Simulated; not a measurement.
# H started in the widest void in zincblende GaN, 65 atoms, charge −1, part 2 of 2

PAW. The steps go on from the part before.

## 5. HSE06 single point

File in.yaml:

```yaml
crystal:
  lattice:
    - [8.996242, 0.000000, 0.000000]
    - [0.000000, 8.996242, 0.000000]
    - [0.000000, 0.000000, 8.996242]
  atoms:
    - { symbol: Ga, position: [0.998534, 0.998734, 0.001617] }
    - { symbol: Ga, position: [0.998693, 0.998893, 0.501857] }
    - { symbol: Ga, position: [0.999000, 0.499117, 0.999805] }
    - { symbol: Ga, position: [0.998954, 0.499081, 0.500477] }
    - { symbol: Ga, position: [0.498917, 0.999199, 0.999805] }
    - { symbol: Ga, position: [0.498881, 0.999154, 0.500477] }
    - { symbol: Ga, position: [0.498383, 0.498583, 0.001664] }
    - { symbol: Ga, position: [0.498389, 0.498589, 0.482333] }
    - { symbol: Ga, position: [0.248257, 0.248457, 0.998477] }
    - { symbol: Ga, position: [0.249019, 0.249219, 0.499516] }
    - { symbol: Ga, position: [0.248895, 0.748908, 0.000014] }
    - { symbol: Ga, position: [0.237760, 0.760448, 0.507346] }
    - { symbol: Ga, position: [0.748708, 0.249095, 0.000014] }
    - { symbol: Ga, position: [0.760248, 0.237960, 0.507345] }
    - { symbol: Ga, position: [0.748168, 0.748368, 0.999872] }
    - { symbol: Ga, position: [0.748276, 0.748476, 0.499462] }
    - { symbol: Ga, position: [0.249105, 0.999592, 0.250184] }
    - { symbol: Ga, position: [0.249020, 0.001015, 0.752798] }
    - { symbol: Ga, position: [0.253300, 0.502789, 0.253021] }
    - { symbol: Ga, position: [0.250444, 0.499652, 0.747375] }
    - { symbol: Ga, position: [0.748552, 0.998772, 0.250251] }
    - { symbol: Ga, position: [0.748447, 0.996777, 0.752916] }
    - { symbol: Ga, position: [0.745492, 0.494632, 0.253255] }
    - { symbol: Ga, position: [0.747081, 0.498569, 0.747446] }
    - { symbol: Ga, position: [0.999392, 0.249304, 0.250184] }
    - { symbol: Ga, position: [0.000815, 0.249220, 0.752798] }
    - { symbol: Ga, position: [0.998572, 0.748751, 0.250251] }
    - { symbol: Ga, position: [0.996577, 0.748646, 0.752916] }
    - { symbol: Ga, position: [0.502589, 0.253500, 0.253020] }
    - { symbol: Ga, position: [0.499452, 0.250644, 0.747375] }
    - { symbol: Ga, position: [0.494432, 0.745692, 0.253255] }
    - { symbol: Ga, position: [0.498369, 0.747281, 0.747446] }
    - { symbol: N, position: [0.123835, 0.124035, 0.124334] }
    - { symbol: N, position: [0.124122, 0.124322, 0.626367] }
    - { symbol: N, position: [0.123460, 0.624113, 0.124379] }
    - { symbol: N, position: [0.120200, 0.625242, 0.628495] }
    - { symbol: N, position: [0.623913, 0.123660, 0.124379] }
    - { symbol: N, position: [0.625043, 0.120400, 0.628494] }
    - { symbol: N, position: [0.625065, 0.625265, 0.123868] }
    - { symbol: N, position: [0.621439, 0.621639, 0.620132] }
    - { symbol: N, position: [0.370597, 0.370797, 0.121254] }
    - { symbol: N, position: [0.375665, 0.375865, 0.620214] }
    - { symbol: N, position: [0.373642, 0.874633, 0.124118] }
    - { symbol: N, position: [0.372824, 0.877725, 0.628724] }
    - { symbol: N, position: [0.874433, 0.373842, 0.124118] }
    - { symbol: N, position: [0.877525, 0.373024, 0.628724] }
    - { symbol: N, position: [0.873191, 0.873391, 0.124503] }
    - { symbol: N, position: [0.873076, 0.873276, 0.626245] }
    - { symbol: N, position: [0.374562, 0.124541, 0.374842] }
    - { symbol: N, position: [0.375027, 0.125414, 0.874166] }
    - { symbol: N, position: [0.353505, 0.644790, 0.382765] }
    - { symbol: N, position: [0.373978, 0.623803, 0.874489] }
    - { symbol: N, position: [0.879057, 0.118918, 0.374066] }
    - { symbol: N, position: [0.874290, 0.123356, 0.875773] }
    - { symbol: N, position: [0.873485, 0.623263, 0.374846] }
    - { symbol: N, position: [0.871942, 0.622833, 0.874817] }
    - { symbol: N, position: [0.124341, 0.374762, 0.374842] }
    - { symbol: N, position: [0.125214, 0.375227, 0.874166] }
    - { symbol: N, position: [0.118718, 0.879258, 0.374066] }
    - { symbol: N, position: [0.123156, 0.874490, 0.875773] }
    - { symbol: N, position: [0.644590, 0.353705, 0.382765] }
    - { symbol: N, position: [0.623603, 0.374178, 0.874489] }
    - { symbol: N, position: [0.623063, 0.873685, 0.374846] }
    - { symbol: N, position: [0.622633, 0.872142, 0.874817] }
    - { symbol: H, position: [0.494619, 0.494816, 0.292695] }
  symmetry: { detect: false }
kpoints:
  mp_grid: { grid: [1, 1, 1], shift: [0.25, 0.25, 0.25] }
hamiltonian:
  xc: hse06
total_charge: -1
scf:
  occupations: { method: fermi_dirac, width: 0.01 }
output:
  forces: true
  eigenvalues: true
  populations: true
  charged_corrections: { epsilon: 9.7 }
  eigenstates: { kpoints: [[0.25, 0.25, 0.25]], e_range: [-6.0, 6.0], localisation: true }
```

Command:

```
dft run in.yaml --threads 8 --pin off --max-ram 118750MiB --runs-dir r --events-out ev --progress --plain --backend cuda --devices 0, --max-vram 170GiB
```

Only the run's report was kept, not its log:

```csv
item,value
plane waves,14147
k points,1
bands,354
electrons,578
SCF iterations,20
outer exchange loops,2
free energy (eV),-133388.8279
E at zero smearing (eV),-133388.8279
Fermi energy (eV),12.065
largest force (eV/Å),0.232 on atom 61
monopole term (eV),0.234
```

Run time: 15 s. Hardware: 1 × NVIDIA GB200 with 8 threads of Arm Neoverse-V2, shared host; peak host memory 3.1 GiB.

Top filled level 10.955 eV, lowest empty level 13.175 eV: 2.22 eV apart at the single k point (¼, ¼, ¼).

Frontier states and how far they spread:

```csv
level (eV),spin,filling,atoms sharing it,main element,its share,largest atom
0.00,both,2.00,5.9,N,0.50,H65 (0.33)
2.22,both,0.00,63.0,N,0.55,–
```

## 6. Outcome

What follows sums up all 2 parts.

| level | time | top filled to lowest empty (eV) |
| --- | --- | --- |
| PBEsol, relaxation | 3.8 s (GPU) | 2.12 |
| HSE06 | 14 s (GPU) | 3.37 |
| HSE06, at the band's top | 15 s (GPU) | 2.22 |

```
                   quantity                             value
                 relaxation  5 recorded steps, 1.60 eV gained
              largest shift                     0.15 Å (Ga10)
barrier forwards, backwards                     1.83, 1.83 eV
                       jump                       H by 3.16 Å
            band iterations                                 9
    top less start by HSE06                           2.09 eV
```

The relaxation lowers the energy by 1.60 eV; the largest shift is 0.15 Å (Ga10). The PBEsol barrier is 1.83 eV forwards and 1.83 eV back, about 71 times kT at 300 K, without charge corrections. The cell's size and k points aren't converged for it. The program's check left the order of the top open. On the same two geometries HSE06 gives 2.09 eV. At the same k points, PBEsol gives a spacing 1.25 eV smaller than the 3.37 eV of HSE06. In a defect cell this spacing can involve defect levels, so it need not be the gap.
